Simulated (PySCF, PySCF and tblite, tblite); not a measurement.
# C₇H₆ClF: a path driven as a shift of bonds, and NMR exchange, part 2 of 2

PySCF and tblite. Atoms count from 0. Earlier steps stand in the parts before.

### 11 Shieldings, end: BP86/pcSseg-1

What the job is given:

```
{"job": {"kind": "nmr", "xc": "BP86", "basis": "pcSseg-1", "pop": false}, "charge": 0, "multiplicity": 1}
F     -1.694582    -2.392806    -0.217426
C     -0.976262    -1.263194    -0.218772
C     -1.652529    -0.082927    -0.221748
C     -1.042155     1.211885    -0.380647
C      0.199852     1.542981     0.032135
C      1.012269     0.608249     0.879806
C      1.362480    -0.585688     0.045966
Cl     3.026853    -0.810757    -0.365053
C      0.436689    -1.475593    -0.375179
H      0.405781     0.263990     1.737970
H     -2.743178    -0.160057    -0.243501
H     -1.640405     1.968154    -0.899171
H      0.625208     2.511810    -0.244156
H      1.920442     1.086330     1.265064
H      0.743287    -2.392516    -0.883888
```

Output:

```text
coarse grid: 14032 points
cycle   1  E = -830.1710050740  dE =  1.179e+00  |g| = 6.358e-01  |ddm| = 3.904e+00
cycle   2  E = -829.9827190825  dE =  1.883e-01  |g| = 1.079e+00  |ddm| = 1.508e+00
cycle   3  E = -830.2417200850  dE = -2.590e-01  |g| = 2.639e-01  |ddm| = 1.189e+00
cycle   4  E = -830.2613999279  dE = -1.968e-02  |g| = 8.008e-02  |ddm| = 3.661e-01
cycle   5  E = -830.2626666448  dE = -1.267e-03  |g| = 3.380e-02  |ddm| = 1.013e-01
cycle   6  E = -830.2628729797  dE = -2.063e-04  |g| = 1.546e-02  |ddm| = 4.206e-02
cycle   7  E = -830.2629353710  dE = -6.239e-05  |g| = 5.384e-03  |ddm| = 2.102e-02
cycle   8  E = -830.2629425153  dE = -7.144e-06  |g| = 1.779e-03  |ddm| = 6.994e-03
final grid: 134040 points
cycle   9  E = -830.3428102847  dE = -6.507e-05  |g| = 7.838e-03  |ddm| = 4.363e-02
cycle  10  E = -830.3427585213  dE =  5.176e-05  |g| = 1.585e-02  |ddm| = 2.257e-02
cycle  11  E = -830.3428202500  dE = -6.173e-05  |g| = 3.607e-03  |ddm| = 1.825e-02
cycle  12  E = -830.3428233506  dE = -3.101e-06  |g| = 1.281e-03  |ddm| = 4.529e-03
cycle  13  E = -830.3428237950  dE = -4.444e-07  |g| = 4.368e-04  |ddm| = 1.595e-03
cycle  14  E = -830.3428238202  dE = -2.512e-08  |g| = 1.218e-04  |ddm| = 4.754e-04
cycle  15  E = -830.3428238236  dE = -3.489e-09  |g| = 3.981e-05  |ddm| = 1.520e-04
cycle  16  E = -830.3428238240  dE = -3.788e-10  |g| = 1.364e-05  |ddm| = 5.193e-05
converged SCF energy = -830.3428238240

GIAO shielding tensors (ppm)
atom      isotropic    diamagn.    paramagn.     s11        s22        s33       span
  0 F      244.353     477.152    -232.799    167.274    239.804    325.981    158.707
  1 C       11.979     251.598    -239.619    -73.653     35.391     74.201    147.854
  2 C       64.652     256.364    -191.712    -21.271     66.069    149.159    170.430
  3 C       48.571     254.567    -205.996    -63.220     52.554    156.380    219.600
  4 C       63.580     256.316    -192.737    -15.080     36.051    169.768    184.848
  5 C      136.946     247.173    -110.227    115.215    134.670    160.952     45.737
  6 C       47.519     256.876    -209.357     -9.819     19.715    132.661    142.480
  7 Cl     615.356    1146.324    -530.968    386.599    516.156    943.314    556.715
  8 C       56.957     253.621    -196.665    -27.533     72.431    125.972    153.505
  9 H       29.194      29.751      -0.557     24.878     26.326     36.378     11.500
 10 H       24.946      28.977      -4.031     22.107     25.074     27.658      5.551
 11 H       24.836      29.360      -4.524     22.147     24.973     27.387      5.240
 12 H       26.212      30.448      -4.236     21.329     27.176     30.130      8.800
 13 H       28.078      29.527      -1.448     22.550     28.757     32.928     10.378
 14 H       24.878      29.540      -4.662     21.433     24.041     29.160      7.727
```

It took 39 s on 1 thread of Intel Xeon Platinum 8488C, shared host; peak memory 0.76 GiB.

In short: HOMO -5.69 eV, LUMO -2.37 eV; dipole 1.43 D.

### 12 Kinetics and line shapes

What the job is given:

```
{"job": {"smiles": "FC1C=CC=CC(Cl)=C1", "charge": 0, "mult": 1, "motion": "shift", "what": "shift on cycloheptatriene", "atoms": [9, 1, 5], "drives": [{"terms": [["d", [9, 1], 1], ["d", [9, 5], -1]], "neg": true, "n": 14}], "study": "path", "level": {"kind": "nmr", "xc": "BP86", "basis": "pcSseg-1"}, "fields": [100, 250, 500], "first": 1, "seed": 789, "refine": {"xc": "PBE0", "basis": "def2-SVP"}, "kind": "path"}, "charge": 0, "multiplicity": 1}
F     -1.682851    -2.216734     0.412975
C     -0.885538    -1.098286     0.437150
C     -1.480470    -0.006502    -0.397135
C     -0.970836     1.227718    -0.393463
C      0.249053     1.615085     0.262971
C      1.344839     0.838863     0.387606
C      1.444025    -0.507434    -0.111009
Cl     3.013394    -0.954536    -0.708530
C      0.447164    -1.397258    -0.173798
H     -0.791692    -0.796571     1.491343
H     -2.346075    -0.271349    -0.984587
H     -1.484772     2.010808    -0.934091
H      0.319126     2.650527     0.568168
H      2.258295     1.271783     0.770563
H      0.561925    -2.358125    -0.650076
```

Output:

```text
stationary points (kcal/mol above the start)
  n  kind          group   xTB      DFT    lowest mode
  0  minimum      C1       0.00     0.00     106.8
  1  saddle       C1      28.24    29.55   -1192.1
  2  minimum      C1      -5.71    -5.42     103.1

GFN2-xTB energies: T/K, barrier G, reaction G (kcal/mol), k forward, k back (1/s)
 150.00    25.87    -5.30   6.41e-26   1.21e-33
 200.00    25.96    -5.29   1.79e-16   2.95e-22
 250.00    26.07    -5.28   8.42e-11   2.02e-15
 298.15    26.19    -5.27   3.92e-07   5.33e-11
 350.00    26.34    -5.26   0.000262   1.35e-07
 400.00    26.48    -5.25     0.0283   3.83e-05
 500.00    26.80    -5.22       20.2      0.106

PBE0-D3(BJ)/def2-SVP energies: T/K, barrier G, reaction G (kcal/mol), k forward, k back (1/s)
 150.00    29.89    -5.06   8.85e-32   3.76e-39
 200.00    29.98    -5.05   7.21e-21   2.17e-26
 250.00    30.09    -5.04   2.57e-14      1e-18
 298.15    30.22    -5.03   4.42e-10   9.03e-14
 350.00    30.36    -5.02   8.07e-07    5.9e-10
 400.00    30.50    -5.01    0.00018   3.29e-07
 500.00    30.82    -4.98      0.353    0.00235

BP86/pcSseg-1 + D3(BJ) energies: T/K, barrier G, reaction G (kcal/mol), k forward, k back (1/s)
 150.00    27.17    -5.01   8.09e-28   4.04e-35
 200.00    27.26    -5.00   6.74e-18   2.29e-23
 250.00    27.38    -4.99   6.11e-12   2.63e-16
 298.15    27.50    -4.99   4.34e-08   9.63e-12
 350.00    27.64    -4.97   4.02e-05   3.15e-08
 400.00    27.79    -4.96    0.00549   1.07e-05
 500.00    28.10    -4.93       5.44      0.038
```

Barriers by level (kcal/mol; entropies in cal/(mol K)). Zero-point and thermal terms come from xTB in every row. ΔG‡ leaves symmetry out; the rate counts one path; effective ΔG‡, where given, is the barrier that would give that rate by Eyring's equation alone:

```
                 level    ΔE‡  with zero-point    ΔH‡   ΔS‡  ΔG‡ (298 K)  ΔE of reaction  k at 298 K (1/s)  effective ΔG‡
              GFN2-xTB  28.24            25.74  25.33  -2.9        26.19           -5.71           3.9e-07          26.19
  PBE0-D3(BJ)/def2-SVP  32.26            29.76  29.35  -2.9        30.22           -5.46           4.4e-10          30.22
BP86/pcSseg-1 + D3(BJ)  29.55            27.05  26.63  -2.9        27.50           -5.42           4.3e-08          27.50
```

Sites that the driver pairs across this motion, and where their lines would merge (no couplings; faster rotations or exchange between molecules can average them sooner):

| nucleus | sites: shielding (ppm) | proton frequency (MHz) | spread (Hz) | coalescence (K) | lines at 298 K |
| --- | --- | --- | --- | --- | --- |
| ¹⁹F | F0: 381.5; F0 (end): 244.4 | 500 | 64534 | not given | – |
| ¹³C | C5: 42.8; C5 (end): 136.9 | 500 | 11837 | not given | – |
| ¹³C | C1: 85.7; C1 (end): 12.0 | 500 | 9276 | not given | – |
| ¹³C | C4: 43.1; C4 (end): 63.6 | 500 | 2580 | not given | – |
| ¹³C | C2: 48.6; C2 (end): 64.7 | 500 | 2022 | not given | – |
| ¹H | H13: 24.60; H13 (end): 28.08 | 500 | 1741 | not given | – |
| ¹H | H9: 26.92; H9 (end): 29.19 | 500 | 1137 | not given | – |
| ¹H | H12: 24.54; H12 (end): 26.21 | 500 | 838 | not given | – |

A dash: the driver gave no coalescence for this row (it judged the minor form too scarce).

Rows that set an atom against itself at the end compare its shielding in the two forms.

### 13 Summary of results

What follows sums up all 2 parts.

| quantity | value |
| --- | --- |
| barrier (BP86/pcSseg-1 + D3(BJ)) | ΔE‡ 29.6, ΔG‡(298 K) 27.5 kcal/mol |
| barrier (GFN2-xTB) | ΔE‡ 28.2 kcal/mol |
| rate at 298 K | 4.3e-08 s⁻¹ |
| end of the path | -5.4 kcal/mol from the start |

**Reading.** DFT puts the top 29.6 kcal/mol above the start (xTB: 28.2); the rate from the DFT barrier is 4.3e-08 s⁻¹ at 298 K. An error of 1.4 kcal/mol changes that rate tenfold. The moving atom is hydrogen and the barrier is narrow, so tunnelling, which is left out, should speed the exchange.
